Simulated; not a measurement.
# C3O: what a guessed cell relaxes into, part 2 of 3

Where does this trial cell of C3O go when cell and atoms are let free?

DFT PBE+D3(BJ), scalar-relativistic, plane waves, PAW.

**4. A loose first relaxation**

The input, input.yaml:

```yaml
crystal:
  lattice:
    - [3.55951011, 0.0, 0.0]
    - [0.0, 3.55951011, 0.0]
    - [0.0, 0.0, 3.55951011]
  atoms:
    - { symbol: C, position: [0.0, 0.5, 0.5] }
    - { symbol: C, position: [0.5, 0.5, 0.0] }
    - { symbol: C, position: [0.5, 0.0, 0.5] }
    - { symbol: O, position: [0.0, 0.0, 0.0] }
basis:
  ecutwfc: 420
kpoints:
  mp_grid: { grid: [6, 6, 6] }
hamiltonian:
  xc: pbe
  dispersion: d3bj
scf:
  occupations: { method: gaussian, width: 0.1 }
  lower_state_search: "off"
output:
  forces: true
  stress: true
  eigenvalues: true
relax:
  adjacent_minimum: "off"
  f_tol: 0.04
  max_steps: 70
  cell: { stress_tol: 0.4 }
```

Started as:

```
dft run input.yaml --threads 1 --pin off --max-ram 2560MiB --backend cpu --events-out ev --progress --plain --runs-dir out
```

The program printed:

```text
Warning: RAYON_NUM_THREADS=1 ignored (pool sized by the plan → 1); use --threads N
Engine: dft, aarch64-unknown-linux-gnu
Pseudopotentials: kind: paw
Pseudopotential: C, paw, valence charge 4, recommended cutoff 420 eV (normal), C.paw
Pseudopotential: O, paw, valence charge 6, recommended cutoff 420 eV (normal), O.paw
Functional definition: PBE
  parameter kappa = 0.804
  parameter beta = 0.06672455060314922
  exchange = pbe_x(kappa = kappa, mu = beta*pi^2/3)
  correlation = pbe_c(beta = beta)
Crystal: 4 atoms, lattice volume = 45.099 Å³
Basis set: ecut = 420 eV, 895 PW (Γ), exchange–correlation on 48×48×48 points (8 copies of the dense FFT grid, shifted against one another)
Bands: 13, of which v1, the nominal top of the filled ones, is band 9 counted from 1 (8 counted from 0)
Symmetry: 48 space group operations
Space group: Pm-3m (ITA 221), of the structure as read, at distance tolerance 3.6e-5 Å
k-points: 20 of 216
Non-local potential: C, projectors of the file, l = 0: 2, l = 1: 2, l = 2: 1
Non-local potential: O, projectors of the file, l = 0: 2, l = 1: 2, l = 2: 1
PAW form: soft (Blöchl's): semilocal exchange-correlation on the pseudo side does not see the compensation charge
PAW one-centre angular grid: C, 110 points (default); XC on 64 Gauss nodes
PAW one-centre angular grid: O, 110 points (default); XC on 64 Gauss nodes
Initial density: superposition of atomic densities (neutral atoms: chi_scale 0, normalization atom), corrected by the library's trained network
Initial wavefunctions: pseudopotential atomic-orbital guess
Functional: x = pbe(κ = 0.804, μ = 0.2195149727645171), c = pbe(β = 0.06672455060314922)
SCF iter   1: F=—  HF=-1301.201409 eV  |F-HF|=—  |Δ(HF+E_count)|=         —  Δρ=6.65e-3  dr2=1.97e-2  ethr=1.77e-3  ⟨swp⟩=5.0  Hψ=1209  notcnv=0
preconditioner: auto → none  [metal: Δε(μ)=0.073 eV  Ē_g=7.401 eV  σ=0.100 eV  W_gap=0.40  n_scr=6 (ndim 8)  ℏωp=23.5 eV  f_vac=0.000  D(μ)=3.03/eV (n_scr^D=26)  sad-step TF]
SCF iter   2: F=—  HF=-1301.196471 eV  |F-HF|=—  |Δ(HF+E_count)|=   4.94e-3  Δρ=5.30e-3  dr2=1.91e-2  ethr=1.09e-4  ⟨swp⟩=1.0  Hψ=420  notcnv=0
SCF iter   3: F=—  HF=-1301.193619 eV  |F-HF|=—  |Δ(HF+E_count)|=   2.85e-3  Δρ=4.68e-4  dr2=5.82e-5  ethr=1.06e-4  ⟨swp⟩=1.6  Hψ=279  notcnv=0  defer=1
SCF iter   4: F=—  HF=-1301.193766 eV  |F-HF|=—  |Δ(HF+E_count)|=   1.47e-4  Δρ=1.53e-4  dr2=5.86e-6  ethr=3.23e-7  ⟨swp⟩=2.2  Hψ=427  notcnv=0  defer=1
SCF iter   5: F=—  HF=-1301.193771 eV  |F-HF|=—  |Δ(HF+E_count)|=   5.64e-6  Δρ=1.54e-5  dr2=1.62e-7  ethr=3.26e-8  ⟨swp⟩=2.6  Hψ=446  notcnv=0  defer=1
SCF iter   6: F=-1301.193771 eV  HF=-1301.193771 eV  |F-HF|=1.81e-9  |Δ(HF+E_count)|=   8.74e-9  Δρ=2.10e-6  dr2=2.37e-9  ethr=5.56e-10  ⟨swp⟩=3.3  Hψ=730  notcnv=0
the search or the solves at the SCF's close seem to have found levels that the self-consistency loop had missed (the run counts 1). By its estimate they hold under 1e-12 electrons; where the run keeps them, the occupations were computed again with them
SCF 1 converged in 6 iterations: F = -1301.193771 eV  dr2 = 2.37e-9
relax step   1: F+E_penalty+E_count = -1301.19377132 eV  Δ(F+E_penalty+E_count) = +0.000e0 eV  max|allowed force component| = 2.054e-30 eV/Å  Δτ_max = 0.0000 Å  P = -28.172 GPa  Ω = 45.099 Å³  (6 SCF iters, dr2 threshold 1.00e-7 eV, accepted)
Crystal: 4 atoms, lattice volume = 38.820 Å³
Basis set: ecut = 420 eV, 751 PW (Γ), exchange–correlation on 48×48×48 points (8 copies of the dense FFT grid, shifted against one another)
Initial density: handed on by an earlier stage of this run
Initial wavefunctions: those handed on with the density
iter 1 solved again at ethr=8.18e-4 eV; its pass at ethr=3.10e-3 eV (dr2=1.47e-1 eV) is discarded
SCF iter   1: F=—  HF=-1302.233134 eV  |F-HF|=—  |Δ(HF+E_count)|=         —  Δρ=1.49e-2  dr2=1.47e-1  ethr=8.18e-4  ⟨swp⟩=1.0  Hψ=1851  notcnv=0
preconditioner: auto → none  [insulator: Δε(μ)=0.106 eV  Ē_g=8.008 eV  σ=0.100 eV  W_gap=0.54  n_scr=6 (ndim 8)  ℏωp=25.3 eV  f_vac=0.000  D(μ)=1.27/eV (n_scr^D=6)  ε∞_Penn≈11.0]
SCF iter   2: F=—  HF=-1302.216591 eV  |F-HF|=—  |Δ(HF+E_count)|=   1.65e-2  Δρ=5.71e-3  dr2=2.11e-2  ethr=8.17e-4  ⟨swp⟩=1.0  Hψ=260  notcnv=0
SCF iter   3: F=—  HF=-1302.214226 eV  |F-HF|=—  |Δ(HF+E_count)|=   2.36e-3  Δρ=4.36e-4  dr2=4.37e-5  ethr=1.17e-4  ⟨swp⟩=1.4  Hψ=271  notcnv=0
SCF iter   4: F=—  HF=-1302.214246 eV  |F-HF|=—  |Δ(HF+E_count)|=   1.95e-5  Δρ=4.94e-5  dr2=2.87e-7  ethr=2.43e-7  ⟨swp⟩=2.4  Hψ=435  notcnv=0
iter 5 did not close the SCF: its close was put off for the readings that it lacked (scf_convergence_deferred on its scf_iter line)
SCF iter   5: F=-1302.214246 eV  HF=-1302.214246 eV  |F-HF|=6.81e-9  |Δ(HF+E_count)|=   7.60e-7  Δρ=6.96e-6  dr2=1.17e-8  ethr=1.60e-9  ⟨swp⟩=2.0  Hψ=430  notcnv=0
SCF iter   6: F=-1302.214246 eV  HF=-1302.214246 eV  |F-HF|=1.23e-10  |Δ(HF+E_count)|=   1.22e-8  Δρ=8.09e-7  dr2=1.10e-10  ethr=6.50e-11  ⟨swp⟩=1.2  Hψ=781  notcnv=0
SCF 2 converged in 6 iterations: F = -1302.214246 eV  dr2 = 1.10e-10
relax step   2: F+E_penalty+E_count = -1302.21424628 eV  Δ(F+E_penalty+E_count) = -1.020e0 eV  max|allowed force component| = 4.010e-30 eV/Å  Δτ_max = 0.0000 Å  P = -22.156 GPa  Ω = 38.820 Å³  energy of the carried Pulay correction = +1.933e-2 eV  (6 SCF iters, dr2 threshold 4.00e-7 eV, accepted)
Crystal: 4 atoms, lattice volume = 33.152 Å³
Basis set: ecut = 420 eV, 619 PW (Γ), exchange–correlation on 48×48×48 points (8 copies of the dense FFT grid, shifted against one another)
iter 1 solved again at ethr=6.32e-4 eV; its pass at ethr=3.10e-3 eV (dr2=1.14e-1 eV) is discarded
SCF iter   1: F=—  HF=-1302.829657 eV  |F-HF|=—  |Δ(HF+E_count)|=         —  Δρ=1.40e-2  dr2=1.13e-1  ethr=6.32e-4  ⟨swp⟩=1.0  Hψ=1887  notcnv=0
preconditioner: auto → none  [metal: Δε(μ)=0.039 eV  Ē_g=8.793 eV  σ=0.100 eV  W_gap=0.21  n_scr=6 (ndim 8)  ℏωp=27.4 eV  f_vac=0.000  D(μ)=2.01/eV (n_scr^D=18)]
SCF iter   2: F=—  HF=-1302.813220 eV  |F-HF|=—  |Δ(HF+E_count)|=   1.64e-2  Δρ=5.48e-3  dr2=1.70e-2  ethr=6.30e-4  ⟨swp⟩=1.0  Hψ=260  notcnv=0
SCF iter   3: F=—  HF=-1302.810860 eV  |F-HF|=—  |Δ(HF+E_count)|=   2.36e-3  Δρ=6.12e-4  dr2=1.28e-4  ethr=9.45e-5  ⟨swp⟩=1.4  Hψ=275  notcnv=0
SCF iter   4: F=—  HF=-1302.810845 eV  |F-HF|=—  |Δ(HF+E_count)|=   1.45e-5  Δρ=7.07e-5  dr2=1.08e-6  ethr=7.11e-7  ⟨swp⟩=1.6  Hψ=311  notcnv=0
iter 5 did not close the SCF: its close was put off for the readings that it lacked (scf_convergence_deferred on its scf_iter line)
SCF iter   5: F=-1302.810845 eV  HF=-1302.810845 eV  |F-HF|=2.54e-9  |Δ(HF+E_count)|=   4.10e-7  Δρ=9.44e-6  dr2=1.26e-8  ethr=6.03e-9  ⟨swp⟩=2.3  Hψ=411  notcnv=0
SCF iter   6: F=-1302.810845 eV  HF=-1302.810845 eV  |F-HF|=2.41e-11  |Δ(HF+E_count)|=   7.38e-9  Δρ=1.24e-6  dr2=3.22e-10  ethr=6.98e-11  ⟨swp⟩=1.4  Hψ=787  notcnv=0
WARN: dispersion: an atom stands within reach of a switch of its C6 between two reference coordination numbers of its element: through that C6 alone, e_disp changes by 0.025 eV or more while the distances to its neighbours run over a stretch of 0.05 Å that contains this geometry (sites counted from 0 in the run's list of atoms or, in a supercell that it derives, in that cell's: here a list of 4) — site 0 (C): coordination number 1.244 (about 0.91 to 1.58 with every neighbour 0.05 Å farther or nearer), switch near 1.493 between the references 0.987 (weight 0.88) and 1.998 (weight 0.12), e_disp changing by some 0.05 eV; site 1 (C): coordination number 1.244 (about 0.91 to 1.58 with every neighbour 0.05 Å farther or nearer), switch near 1.493 between the references 0.987 (weight 0.88) and 1.998 (weight 0.12), e_disp changing by some 0.05 eV; site 2 (C): coordination number 1.244 (about 0.91 to 1.58 with every neighbour 0.05 Å farther or nearer), switch near 1.493 between the references 0.987 (weight 0.88) and 1.998 (weight 0.12), e_disp changing by some 0.05 eV; some 0.15 eV in sum. This is how the published method behaves, and the energy and the forces stay consistent. Where you compare this geometry's total energy with another's, compare their components.e_disp too, and, where the geometries are yours to choose, keep both on one side of the switch, which a site's coordination number tells: a relaxation that ends in reach of it can search the other side under relax.adjacent_minimum: search, except where no move that the cell, the constraints and the symmetry allow carries the atom there
SCF 3 converged in 6 iterations: F = -1302.810845 eV  dr2 = 3.22e-10
relax step   3: F+E_penalty+E_count = -1302.81084544 eV  Δ(F+E_penalty+E_count) = -5.966e-1 eV  max|allowed force component| = 1.085e-30 eV/Å  Δτ_max = 0.0000 Å  P = -4.274 GPa  Ω = 33.152 Å³  energy of the carried Pulay correction = +3.944e-2 eV  (6 SCF iters, dr2 threshold 4.00e-7 eV, accepted)
[... 12 lines left out ...]
relax step   4: F+E_penalty+E_count = -1302.80954833 eV  Δ(F+E_penalty+E_count) = +1.297e-3 eV  max|allowed force component| = 7.921e-30 eV/Å  Δτ_max = 0.0000 Å  P = +6.481 GPa  Ω = 32.253 Å³  energy of the carried Pulay correction = +4.291e-2 eV  (6 SCF iters, dr2 threshold 4.00e-7 eV, rejected (line search))
[... 12 lines left out ...]
relax step   5: F+E_penalty+E_count = -1302.81760058 eV  Δ(F+E_penalty+E_count) = -6.755e-3 eV  max|allowed force component| = 1.742e-30 eV/Å  Δτ_max = 0.0000 Å  P = -0.344 GPa  Ω = 32.789 Å³  energy of the carried Pulay correction = +4.083e-2 eV  (6 SCF iters, accepted)
[... 12 lines left out ...]
relax step   6: F+E_penalty+E_count = -1302.80480997 eV  Δ(F+E_penalty+E_count) = +1.279e-2 eV  max|allowed force component| = 6.147e-30 eV/Å  Δτ_max = 0.0000 Å  P = -0.949 GPa  Ω = 32.789 Å³  stress off target by 9.49e-1 GPa  SCF on the basis re-selected at this cell (its energy is not comparable with the rows above)  (6 SCF iters)
[... 15 lines left out ...]
relax step   7: F+E_penalty+E_count = -1302.80543219 eV  Δ(F+E_penalty+E_count) = -6.222e-4 eV  max|allowed force component| = 1.003e-30 eV/Å  Δτ_max = 0.0000 Å  P = +0.038 GPa  Ω = 32.708 Å³  energy of the carried Pulay correction = +3.921e-4 eV  (6 SCF iters, dr2 threshold 4.00e-7 eV, accepted)
iter 1 solved again at ethr=3.00e-8 eV; its pass at ethr=3.10e-3 eV (dr2=5.40e-6 eV) is discarded
SCF iter   1: F=—  HF=-1302.805085 eV  |F-HF|=—  |Δ(HF+E_count)|=         —  Δρ=2.25e-5  dr2=2.47e-8  ethr=3.00e-8  ⟨swp⟩=3.1  Hψ=1991  notcnv=0
preconditioner: auto → none  [metal: Δε(μ)=0.098 eV  Ē_g=8.910 eV  σ=0.100 eV  W_gap=0.50  n_scr=6 (ndim 8)  ℏωp=27.5 eV  f_vac=0.000  D(μ)=2.13/eV (n_scr^D=26)]
SCF iter   2: F=—  HF=-1302.805054 eV  |F-HF|=—  |Δ(HF+E_count)|=   3.18e-5  Δρ=1.06e-5  dr2=4.72e-9  ethr=1.37e-10  ⟨swp⟩=2.0  Hψ=439  notcnv=0
iter 3 did not close the SCF: its close was put off for the readings that it lacked (scf_convergence_deferred on its scf_iter line)
SCF iter   3: F=-1302.805054 eV  HF=-1302.805054 eV  |F-HF|=1.19e-10  |Δ(HF+E_count)|=   1.14e-8  Δρ=1.04e-6  dr2=7.47e-11  ethr=2.62e-11  ⟨swp⟩=2.0  Hψ=434  notcnv=0
iter 4 did not close the SCF: its close was put off for the readings that it lacked (scf_convergence_deferred on its scf_iter line)
SCF iter   4: F=-1302.805054 eV  HF=-1302.805054 eV  |F-HF|=4.77e-12  |Δ(HF+E_count)|=  1.38e-10  Δρ=1.65e-7  dr2=6.57e-12  ethr=1.00e-12  ⟨swp⟩=2.0  Hψ=436  notcnv=0
iter 5 did not close the SCF: its close was put off for the readings that it lacked (scf_convergence_deferred on its scf_iter line)
SCF iter   5: F=-1302.805054 eV  HF=-1302.805054 eV  |F-HF|=2.27e-13  |Δ(HF+E_count)|=  2.27e-13  Δρ=3.52e-8  dr2=4.34e-13  ethr=1.00e-12  ⟨swp⟩=1.0  Hψ=260  notcnv=0
iter 6 did not close the SCF: its close was put off for the readings that it lacked (scf_convergence_deferred on its scf_iter line)
SCF iter   6: F=-1302.805054 eV  HF=-1302.805054 eV  |F-HF|=0.00e0  |Δ(HF+E_count)|=  2.27e-13  Δρ=3.55e-9  dr2=3.33e-15  ethr=1.00e-12  ⟨swp⟩=1.0  Hψ=260  notcnv=0
SCF iter   7: F=-1302.805054 eV  HF=-1302.805054 eV  |F-HF|=0.00e0  |Δ(HF+E_count)|=    0.00e0  Δρ=5.39e-10  dr2=3.85e-17  ethr=1.00e-12  ⟨swp⟩=1.0  Hψ=600  notcnv=0
WARN: dispersion: an atom stands within reach of a switch of its C6 between two reference coordination numbers of its element: through that C6 alone, e_disp changes by 0.025 eV or more while the distances to its neighbours run over a stretch of 0.05 Å that contains this geometry (sites counted from 0 in the run's list of atoms or, in a supercell that it derives, in that cell's: here a list of 4) — site 0 (C): coordination number 1.314 (about 0.96 to 1.66 with every neighbour 0.05 Å farther or nearer), switch near 1.493 between the references 0.987 (weight 0.81) and 1.998 (weight 0.19), e_disp changing by some 0.05 eV; site 1 (C): coordination number 1.314 (about 0.96 to 1.66 with every neighbour 0.05 Å farther or nearer), switch near 1.493 between the references 0.987 (weight 0.81) and 1.998 (weight 0.19), e_disp changing by some 0.05 eV; site 2 (C): coordination number 1.314 (about 0.96 to 1.66 with every neighbour 0.05 Å farther or nearer), switch near 1.493 between the references 0.987 (weight 0.81) and 1.998 (weight 0.19), e_disp changing by some 0.05 eV; some 0.16 eV in sum. This is how the published method behaves, and the energy and the forces stay consistent. Where you compare this geometry's total energy with another's, compare their components.e_disp too, and, where the geometries are yours to choose, keep both on one side of the switch, which a site's coordination number tells: a relaxation that ends in reach of it can search the other side under relax.adjacent_minimum: search, except where no move that the cell, the constraints and the symmetry allow carries the atom there
SCF 8 converged in 7 iterations: F = -1302.805054 eV  dr2 = 3.85e-17
relax step   8: F+E_penalty+E_count = -1302.80505352 eV  Δ(F+E_penalty+E_count) = +3.787e-4 eV  max|allowed force component| = 5.916e-31 eV/Å  Δτ_max = 0.0000 Å  P = +0.020 GPa  Ω = 32.708 Å³  stress off target by 2.04e-2 GPa  SCF on the basis re-selected at this cell (its energy is not comparable with the rows above)  (7 SCF iters)
basis re-selected at this cell: Δ(F+E_penalty+E_count) = +3.787e-4 eV, ΔP = -0.018 GPa vs the last step (what re-selecting the basis moved, of the pressure what is left beyond the Pulay correction that the steps carried, after the strain that the cell walked since its last selection, with what the two solves' SCF thresholds leave and, on support functions, any second-order correction that the steps lacked; it is no measure of the basis error at this ecutwfc). This SCF's stress stands 2.04e-2 GPa from its target on what of the cell is left free (relax.cell.stress_tol is 4.00e-1 GPa) and its largest allowed force component is 5.92e-31 eV/Å (relax.f_tol is 4.00e-2 eV/Å): within both
dispersion: the relaxed geometry stands within reach of a switch of an atom's C6, across which e_disp changes (each atom's share, over what another start of this relaxation can change, counted as every distance, since the cell relaxes too: site 0 (C), some 0.03 eV, crossed with nearer neighbours; site 1 (C), some 0.03 eV, crossed with nearer neighbours; site 2 (C), some 0.03 eV, crossed with nearer neighbours; some 0.09 eV in sum): a start on the other side of the switch can end at another minimum, lower or higher, and the walk did not compare the two: the deck asks for no search across the switch (relax.adjacent_minimum is not search) (hamiltonian.dispersion, Limitations)
SCF converged after 7 iterations
Free energy (F): -1302.805054 eV
Harris-Foulkes:  -1302.805054 eV  (|F-HF|=0.00e0)
Internal energy: -1302.794413 eV  (E = F + TS)
E sigma→0 (E₀):  -1302.799733 eV
Entropy (-TS):   -0.010640 eV (-2.660 meV/atom)
Fermi energy:    7.996067 eV
--- Per-component energies (eV) ---
  E_band       = 14.411801
  E_kinetic    = 390.619138
  E_local      = -436.699394  (includes V_loc(G=0)·N_el)
  E_nonlocal   = 135.686843
  E_hartree    = 114.058464
  E_xc         = -207.550391
  E_vxc        = -258.967155  (∫ρ·V_xc dr)
  E_paw        = -446.669132  (= ΣΔE_a)
  E_vpaw       = -44.346719  (= ΣTr[D̂ρ^β])
  E_aug_tail   = 0.002161  (compensation charges beyond the density's cutoff)
  E_ewald      = -851.307789
  E_disp       = -0.934313  (pairwise vdW)
  E_smearing   = -0.010640  (= −TS)
  E_closure    = -0.000000  (closes the sum)
  Σ components = -1302.805054   (vs F -1302.805054, Δ=0.00e0)
--- Forces (eV/Å), atoms counted from 1 ---
  atom   1  C     -0.00000000     0.00000000    -0.00000000
  atom   2  C      0.00000000    -0.00000000    -0.00000000
  atom   3  C      0.00000000     0.00000000     0.00000000
  atom   4  O     -0.00000000     0.00000000     0.00000000
  max |Σ_I F_I| component: 3.29e-31 eV/Å
--- Stress (GPa, compression-positive) ---
        0.020433       0.000000       0.000000
        0.000000       0.020433      -0.000000
        0.000000      -0.000000       0.020433
  P = ⅓ Tr σ = 0.0204 GPa (0.204 kbar)
--- Band table (eV; the first three rows and the last of 20) ---
  k-point 0: bands = ["-11.9148", "-4.5201", "1.8368", "1.8368", "1.8368", "2.4662", "2.4662", "7.7288", "7.7288", "7.7288", "10.2556", "10.2556", "10.2556"]
  k-point 1: bands = ["-11.7182", "-4.7788", "-0.0545", "2.1333", "2.1333", "2.6228", "4.8191", "7.4411", "7.4457", "7.4457", "9.7149", "9.9916", "9.9916"]
  k-point 2: bands = ["-11.2496", "-5.5385", "-1.1305", "2.9692", "2.9692", "2.9881", "6.0227", "6.3371", "6.3371", "8.2580", "8.6916", "9.9658", "9.9658"]
  k-point 19: bands = ["-9.9632", "-0.8987", "-0.8987", "-0.8987", "0.3401", "0.3401", "0.3401", "0.5931", "9.7853", "9.7853", "9.7853", "13.5949", "13.5949"]
--- Relaxed structure (6 steps of the walk, 5 accepted, 2 SCFs on fresh bases) ---
  F+E_penalty+E_count = -1302.80505352 eV   max|allowed force component| = 5.916e-31 eV/Å   (the final SCF, on the basis selected at the relaxed cell)
  cell:  # Å, volume = 32.7082 Å³
    - [3.198053311956257, -3.6111186457260672e-34, 2.3351900575695235e-33]
    - [1.0512367613113662e-33, 3.198053311956257, -2.5679065925163143e-34]
    - [3.362352694576049e-33, -2.5679065925163143e-34, 3.198053311956257]
  atoms:
    - { symbol: C, position: [-1.9726365066762144e-36, 0.5, 0.5] }
    - { symbol: C, position: [0.5, 0.5, -5.6361043048193634e-37] }
    - { symbol: C, position: [0.5, 2.043087810497308e-36, 0.5] }
    - { symbol: O, position: [9.299572102938114e-36, -3.874821709564078e-36, 5.636104304828448e-37] }
```

Wall time 5.5 s (1 thread of Arm Neoverse V2, shared host); peak memory 0.28 GiB.

Relaxation path:

| step | energy from step 1 (eV/cell) | largest force component (eV/Å) | pressure (GPa) | volume (Å³) |
| --- | --- | --- | --- | --- |
| 1 | 0.0000 | 0.0000 | -28.17 | 45.10 |
| 2 | -1.0205 | 0.0000 | -22.16 | 38.82 |
| 3 | -1.6171 | 0.0000 | -4.27 | 33.15 |
| 4 | -1.6158 | 0.0000 | 6.48 | 32.25 |
| 5 | -1.6238 | 0.0000 | -0.34 | 32.79 |
| 6 | -1.6110 | 0.0000 | -0.95 | 32.79 |
| 7 | -1.6117 | 0.0000 | 0.04 | 32.71 |
| 8 | -1.6113 | 0.0000 | 0.02 | 32.71 |

Step 1 is the start. Steps 6, 8 each repeat the geometry before them on a plane-wave basis chosen anew, so the energy can jump there without any move. Step 4 was tried and not accepted.

|  | before | after | change |
| --- | --- | --- | --- |
| a (Å) | 3.560 | 3.198 | -10.2 % |
| b (Å) | 3.560 | 3.198 | -10.2 % |
| c (Å) | 3.560 | 3.198 | -10.2 % |
| volume (Å³/atom) | 11.27 | 8.18 | -27.5 % |
| shortest distance (Å) | 2.517 | 2.261 | -10.2 % |
| space group (0.01 Å) | Pm-3m | Pm-3m | same |

The run keeps the 48 symmetry operations of the start, so it could not have lowered the symmetry.

**5. Spin check on a coarse mesh**

The input, input.yaml:

```yaml
crystal:
  lattice:
    - [3.198053312, 0.0, 0.0]
    - [0.0, 3.198053312, 0.0]
    - [0.0, 0.0, 3.198053312]
  atoms:
    - { symbol: C, position: [0.0, 0.5, 0.5], spin: 1.0 }
    - { symbol: C, position: [0.5, 0.5, 0.0], spin: 1.0 }
    - { symbol: C, position: [0.5, 0.0, 0.5], spin: 1.0 }
    - { symbol: O, position: [0.0, 0.0, 0.0], spin: 1.0 }
basis:
  ecutwfc: 420
kpoints:
  mp_grid: { grid: [6, 6, 6] }
hamiltonian:
  xc: pbe
  dispersion: d3bj
scf:
  occupations: { method: gaussian, width: 0.1 }
  lower_state_search: "off"
output:
  forces: true
  stress: true
  eigenvalues: true
  populations: true
magnetization:
  spin_polarized: true
```

Started as:

```
dft run input.yaml --threads 1 --pin off --max-ram 2560MiB --backend cpu --events-out ev --progress --plain --runs-dir out
```

The program printed, shortened:

```text
[...]
SCF converged after 19 iterations
Magnetization: -0.0000 μB (9.0000 up, 9.0000 down)
Absolute magnetization: 0.0000 μB (∫|ρ↑−ρ↓|, with the PAW one-centre terms)
Spin contamination: 0.0000 ħ² per cell (⟨S²⟩ above its minimum at these occupations)
[...]
--- Band table (eV; the first three rows and the last of 40) ---
  k-point 0 ↑: bands = ["-11.9148", "-4.5201", "1.8368", "1.8368", "1.8368", "2.4662", "2.4662", "7.7288", "7.7288", "7.7288", "10.2557", "10.2557", "10.2557", "13.9992", "13.9992"]
[...]
--- Löwdin populations: 4 sites ---
  site symbol       q [e]    m [muB]
     0      C      3.8955    -0.0000
     1      C      3.8955    -0.0000
     2      C      3.8955    -0.0000
     3      O      6.2441    -0.0000
  spilling = 0.003853 (of n_electrons = 18.000000)
```

It took 2.6 s on 1 thread of Arm Neoverse V2, shared host; peak memory 0.26 GiB.

Per atom:

```
atom  Löwdin electrons
  C1              3.90
  C2              3.90
  C3              3.90
  O4              6.24
```

The same cell is solved with trial moments on C and O. The largest site moment that stays is 0.00 μB and the cell's total 0.00 μB. The workflow keeps spin only above 0.25 μB on a site, so the next run goes without spin.

[end of part 2 of 3]
